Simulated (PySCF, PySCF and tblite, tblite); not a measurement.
# C₅H₉O₂S−: a path driven as rotation about a bond, and NMR exchange

How fast is rotation about a bond in C₅H₉O₂S− (`C=C(C)[CH-]S(C)(=O)=O`), and when do the exchanging lines merge?

Computed with tblite 0.8.0 (tight binding) and PySCF 2.14.0 (DFT, with response routines of our own); each step states its level. Atoms count from 0 throughout.

## 1. The starting structure

17 atoms, charge -1, multiplicity 1; geometry from: force field or distance geometry start.

Bonds of the start (Å): C0–C1 1.33, C0–H8 1.08, C0–H9 1.10, C1–C2 1.52, C1–C3 1.45, C2–H10 1.08, C2–H11 1.11, C2–H12 1.09, C3–H13 1.07, C3–S4 1.74, C5–H14 1.09, C5–H15 1.10, C5–H16 1.09, S4–C5 1.77, S4–O6 1.44, S4–O7 1.46.

## 2. GFN2-xTB relaxation, start minimum

The job: settings as JSON, then the geometry in Å.

```
{"job": {"xc": "GFN2-xTB", "basis": "xTB", "kind": "relax"}, "charge": -1, "multiplicity": 1}
C     -2.258800     0.956000    -0.319000
C     -1.235800     0.131000    -0.131400
C     -1.239000    -0.862900     1.017400
C     -0.105800     0.168400    -1.045600
S      1.435900    -0.598100    -0.792600
C      2.204900     0.477300     0.380500
O      1.277600    -1.892600    -0.180900
O      2.194700    -0.464000    -2.030800
H     -2.291600     1.669100    -1.135800
H     -3.138000     0.947100     0.342500
H     -0.405600    -0.702800     1.688000
H     -2.162100    -0.770200     1.619500
H     -1.225400    -1.885000     0.646000
H     -0.173600     0.764200    -1.935400
H      1.637000     0.478500     1.315200
H      3.217100     0.105900     0.580300
H      2.261600     1.490300    -0.027800
```

On the command line:

```sh
$ OMP_NUM_THREADS=1 python ens_run.py task.json out
```

One launch serves the whole session.

What it wrote:

```text
step      E/eV     max force
  0    -729.19101    4.182
  1    -729.43084    1.751
  2    -729.49188    0.630
  3    -729.51074    0.443
  4    -729.52832    0.425
  5    -729.54348    0.426
  6    -729.55679    0.377
  7    -729.56881    0.266
  8    -729.57686    0.254
  9    -729.58237    0.152
 10    -729.58628    0.179
 11    -729.58964    0.162
 12    -729.59207    0.169
 13    -729.59391    0.111
 14    -729.59557    0.123
 15    -729.59701    0.108
 16    -729.59809    0.089
 17    -729.59896    0.074
 18    -729.59976    0.087
 19    -729.60044    0.084
 20    -729.60099    0.058
 21    -729.60147    0.046
 22    -729.60193    0.052
 23    -729.60229    0.042
 24    -729.60252    0.029
 25    -729.60269    0.027
 26    -729.60287    0.037
 27    -729.60308    0.046
 28    -729.60328    0.041
 29    -729.60344    0.032
 30    -729.60356    0.026
 31    -729.60364    0.020
 32    -729.60370    0.022
 33    -729.60375    0.019
 34    -729.60380    0.018
 35    -729.60386    0.023
 36    -729.60393    0.026
 37    -729.60400    0.022
 38    -729.60406    0.019
 39    -729.60412    0.018
 40    -729.60418    0.022
 41    -729.60425    0.024
 42    -729.60432    0.018
 43    -729.60441    0.025
 44    -729.60450    0.025
 45    -729.60458    0.024
 46    -729.60465    0.030
 47    -729.60475    0.034
 48    -729.60492    0.043
 49    -729.60523    0.054
 50    -729.60565    0.060
 51    -729.60600    0.049
 52    -729.60631    0.041
 53    -729.60666    0.053
 54    -729.60709    0.064
 55    -729.60735    0.085
 56    -729.60769    0.046
 57    -729.60802    0.035
 58    -729.60843    0.051
 59    -729.60893    0.067
 60    -729.60979    0.078
 61    -729.61107    0.081
 62    -729.61253    0.081
 63    -729.58287    0.784
 64    -729.61347    0.069
 65    -729.61405    0.063
 66    -729.60598    0.550
 67    -729.61616    0.053
 68    -729.61725    0.035
 69    -729.61483    0.339
 70    -729.61839    0.027
 71    -729.61884    0.043
 72    -729.61918    0.115
 73    -729.61944    0.067
 74    -729.61969    0.040
 75    -729.62033    0.033
 76    -729.62071    0.035
 77    -729.62094    0.042
 78    -729.62131    0.037
 79    -729.62163    0.037
 80    -729.62184    0.031
 81    -729.62196    0.033
 82    -729.62206    0.039
 83    -729.62215    0.030
 84    -729.62222    0.021
 85    -729.62227    0.013
 86    -729.62230    0.012
 87    -729.62232    0.011
 88    -729.62237    0.013
 89    -729.62240    0.014
 90    -729.62244    0.014
 91    -729.62248    0.016
 92    -729.62253    0.016
 93    -729.62257    0.014
 94    -729.62261    0.013
 95    -729.62265    0.014
 96    -729.62269    0.013
 97    -729.62272    0.013
 98    -729.62275    0.012
 99    -729.62278    0.011
100    -729.62281    0.012
101    -729.62284    0.014
102    -729.62287    0.016
103    -729.62291    0.018
104    -729.62299    0.024
105    -729.62311    0.024
106    -729.62322    0.024
107    -729.62332    0.019
108    -729.62342    0.020
109    -729.62353    0.021
110    -729.62367    0.028
111    -729.62379    0.028
112    -729.62388    0.023
113    -729.62397    0.020
114    -729.62407    0.022
115    -729.62416    0.026
116    -729.62420    0.021
117    -729.62425    0.015
118    -729.62428    0.011
119    -729.62432    0.012
120    -729.62434    0.012
121    -729.62437    0.009
122    -729.62439    0.008
123    -729.62440    0.007
124    -729.62441    0.007
125    -729.62442    0.006
126    -729.62443    0.007
127    -729.62444    0.006
128    -729.62445    0.006
129    -729.62446    0.004
130    -729.62446    0.004
131    -729.62446    0.004
132    -729.62447    0.005
133    -729.62447    0.004
134    -729.62447    0.004
135    -729.62448    0.005
136    -729.62448    0.006
137    -729.62449    0.007
138    -729.62449    0.007
139    -729.62450    0.006
140    -729.62451    0.007
141    -729.62451    0.005
142    -729.62452    0.006
143    -729.62452    0.007
144    -729.62453    0.009
145    -729.62454    0.008
146    -729.62455    0.007
147    -729.62455    0.004
148    -729.62456    0.005
149    -729.62456    0.005
150    -729.62456    0.005
151    -729.62457    0.003
```

Gain 0.434 eV; displacement 0.31 Å root mean square.

## 3. Relaxed scan, rotation

The job: settings as JSON, then the geometry in Å.

```
{"job": {"xc": "GFN2-xTB", "basis": "xTB", "coordinate": [["t", [0, 1, 3, 4], 0.25], ["t", [0, 1, 3, 13], 0.25], ["t", [2, 1, 3, 4], 0.25], ["t", [2, 1, 3, 13], 0.25]], "kind": "drive"}, "charge": -1, "multiplicity": 1}
C     -2.318801     0.980853    -0.304056
C     -1.249739     0.160185    -0.188421
C     -1.156397    -0.735272     1.023777
C     -0.236541     0.051075    -1.160480
S      1.299308    -0.610633    -0.854715
C      2.213615     0.375757     0.448396
O      1.286620    -1.963989    -0.299335
O      2.128138    -0.450982    -2.047292
H     -2.433742     1.648772    -1.142633
H     -3.118181     0.976518     0.420783
H     -0.766151    -0.175130     1.877743
H     -2.139807    -1.116422     1.301473
H     -0.490506    -1.567990     0.822939
H     -0.159834     0.788522    -1.940239
H      1.654098     0.319062     1.372435
H      3.195058    -0.065333     0.562765
H      2.285865     1.397037     0.096951
```

What it wrote:

```text
point  coordinate     E/eV
  0     11.100     -729.59355
  1     25.500     -729.50260
  2     40.200     -729.35859
  3     55.300     -729.19849
  4     70.700     -729.06498
  5     86.300     -728.98875
  6    102.200     -728.99965
  7    117.800     -729.11075
  8    132.900     -729.25672
  9    147.700     -729.38817
 10    162.400     -729.48857
 11    176.800     -729.53977
```

The highest point is number 5, 13.9 kcal/mol above the first.

## 4. Nudged elastic band, leg 1

The job, as its differences from that of step 3:

```diff
@@ -1,2 +1,2 @@
-{"job": {"xc": "GFN2-xTB", "basis": "xTB", "coordinate": [["t", [0, 1, 3, 4], 0.25], ["t", [0, 1, 3, 13], 0.25], ["t", [2, 1, 3, 4], 0.25], ["t", [2, 1, 3, 13], 0.25]], "kind": "drive"}, "charge": -1, "multiplicity": 1}
+{"job": {"xc": "GFN2-xTB", "basis": "xTB", "kind": "neb"}, "charge": -1, "multiplicity": 1}
 C     -2.318801     0.980853    -0.304056
```

What it wrote:

```text
image   E - E0 / eV
  0       0.0000
  1       0.0772
  2       0.5375
  3       0.6229
  4       0.3685
  5       0.1705
  6       0.0801
```

The highest point is number 3, 14.4 kcal/mol above the first.

## 5. Saddle search, leg 1

The job: settings as JSON, then the geometry in Å.

```
{"job": {"xc": "GFN2-xTB", "basis": "xTB", "kind": "saddle"}, "charge": -1, "multiplicity": 1}
C     -2.405659    -0.093075    -0.719724
C     -1.270633     0.304346    -0.155872
C     -1.102999     0.185312     1.344846
C     -0.182405     0.859622    -0.979275
S      1.125650    -0.242305    -1.118463
C      2.274081    -0.301351     0.394922
O      0.675823    -1.623539    -1.274574
O      2.060119     0.218784    -2.146612
H     -2.545547    -0.031495    -1.784832
H     -3.223091    -0.514622    -0.148298
H     -0.583190     1.053039     1.751763
H     -2.060629     0.070050     1.856396
H     -0.499717    -0.699993     1.551507
H      0.275667     1.745227    -0.526401
H      1.736980    -0.675110     1.256609
H      3.090170    -0.960801     0.133790
H      2.635377     0.705912     0.564218
```

What it wrote:

```text
step      E/eV     max force
  0    -729.00168   0.0342
  1    -728.99441   0.0956
  2    -728.99948   0.0302
  3    -728.99545   0.0509
  4    -728.99177   0.0656
  5    -728.98746   0.0928
  6    -728.98674   0.0276
  7    -728.98595   0.1359
  8    -728.98653   0.0168
  9    -728.98664   0.0441
 10    -728.98656   0.0070
 11    -728.98671   0.0067
 12    -728.98686   0.0164
 13    -728.98698   0.0175
 14    -728.98707   0.0176
 15    -728.98714   0.0176
 16    -728.98719   0.0093
 17    -728.98720   0.0041
lowest wavenumbers (cm-1): -112.1 61.3 90.0 132.8 177.5 212.4
```

Point group C1; 1 imaginary mode, 112i cm⁻¹, carried by C0, C2, C3. Steps downhill from it reached both ends.

## 6. Shieldings, start: PBE0/pcSseg-1 in dimethylsulfoxide

The job: settings as JSON, then the geometry in Å.

```
{"job": {"kind": "nmr", "xc": "PBE0", "basis": "pcSseg-1", "solvent": "dimethylsulfoxide", "pop": false}, "charge": -1, "multiplicity": 1}
C     -2.318801     0.980853    -0.304056
C     -1.249739     0.160185    -0.188421
C     -1.156397    -0.735272     1.023777
C     -0.236541     0.051075    -1.160480
S      1.299308    -0.610633    -0.854715
C      2.213615     0.375757     0.448396
O      1.286620    -1.963989    -0.299335
O      2.128138    -0.450982    -2.047292
H     -2.433742     1.648772    -1.142633
H     -3.118181     0.976518     0.420783
H     -0.766151    -0.175130     1.877743
H     -2.139807    -1.116422     1.301473
H     -0.490506    -1.567990     0.822939
H     -0.159834     0.788522    -1.940239
H      1.654098     0.319062     1.372435
H      3.195058    -0.065333     0.562765
H      2.285865     1.397037     0.096951
```

What it wrote:

```text
coarse grid: 14808 points
cycle   1  E = -743.6880115255  dE =  1.518e+00  |g| = 1.176e+00  |ddm| = 3.956e+00
cycle   2  E = -743.3283244090  dE =  3.597e-01  |g| = 1.841e+00  |ddm| = 2.742e+00
cycle   3  E = -743.9393987979  dE = -6.111e-01  |g| = 2.130e-01  |ddm| = 1.917e+00
cycle   4  E = -743.9501926658  dE = -1.079e-02  |g| = 4.865e-02  |ddm| = 2.657e-01
cycle   5  E = -743.9506408197  dE = -4.482e-04  |g| = 2.429e-02  |ddm| = 6.236e-02
cycle   6  E = -743.9507779360  dE = -1.371e-04  |g| = 3.754e-03  |ddm| = 2.367e-02
cycle   7  E = -743.9507808276  dE = -2.892e-06  |g| = 1.699e-03  |ddm| = 5.193e-03
final grid: 138552 points
cycle   8  E = -744.0220949469  dE = -2.605e-05  |g| = 1.310e-02  |ddm| = 3.159e-02
cycle   9  E = -744.0220587986  dE =  3.615e-05  |g| = 1.865e-02  |ddm| = 3.064e-02
cycle  10  E = -744.0221320315  dE = -7.323e-05  |g| = 2.139e-03  |ddm| = 1.852e-02
cycle  11  E = -744.0221328816  dE = -8.501e-07  |g| = 1.957e-04  |ddm| = 1.886e-03
cycle  12  E = -744.0221328873  dE = -5.766e-09  |g| = 1.392e-04  |ddm| = 3.626e-04
cycle  13  E = -744.0221328922  dE = -4.828e-09  |g| = 2.448e-05  |ddm| = 1.502e-04
cycle  14  E = -744.0221328923  dE = -1.255e-10  |g| = 1.105e-05  |ddm| = 3.161e-05
converged SCF energy = -744.0221328923

GIAO shielding tensors (ppm)
atom      isotropic    diamagn.    paramagn.     s11        s22        s33       span
  0 C      112.194     252.157    -139.963     32.482    146.117    157.984    125.502
  1 C       36.006     257.896    -221.890    -77.831     15.265    170.585    248.416
  2 C      169.120     250.077     -80.957    155.453    163.124    188.783     33.329
  3 C      113.553     260.712    -147.159     84.475    107.047    149.138     64.664
  4 S      184.149    1050.120    -865.971     58.056    227.060    267.332    209.275
  5 C      130.443     255.945    -125.501     96.853    108.696    185.781     88.928
  6 O      113.766     405.261    -291.495     86.088    100.145    155.064     68.976
  7 O      144.536     400.443    -255.907    117.143    122.916    193.548     76.405
  8 H       28.277      32.540      -4.263     25.611     26.234     32.987      7.376
  9 H       28.457      31.813      -3.356     25.836     26.195     33.339      7.503
 10 H       30.004      31.420      -1.415     27.041     27.968     35.004      7.963
 11 H       30.201      30.374      -0.173     25.814     28.860     35.927     10.113
 12 H       28.373      32.326      -3.953     21.376     28.656     35.088     13.712
 13 H       28.161      35.864      -7.703     24.032     28.830     31.620      7.588
 14 H       28.955      32.891      -3.936     25.926     28.947     31.992      6.066
 15 H       28.818      29.231      -0.413     26.210     26.446     33.798      7.588
 16 H       29.396      31.675      -2.279     27.204     27.456     33.527      6.323
```

Wall time 26 s (1 thread of Arm Neoverse V1, shared host); peak memory 0.95 GiB.

Key values: HOMO -4.49 eV, LUMO 1.12 eV.

(Continued in part 2 of 2.)
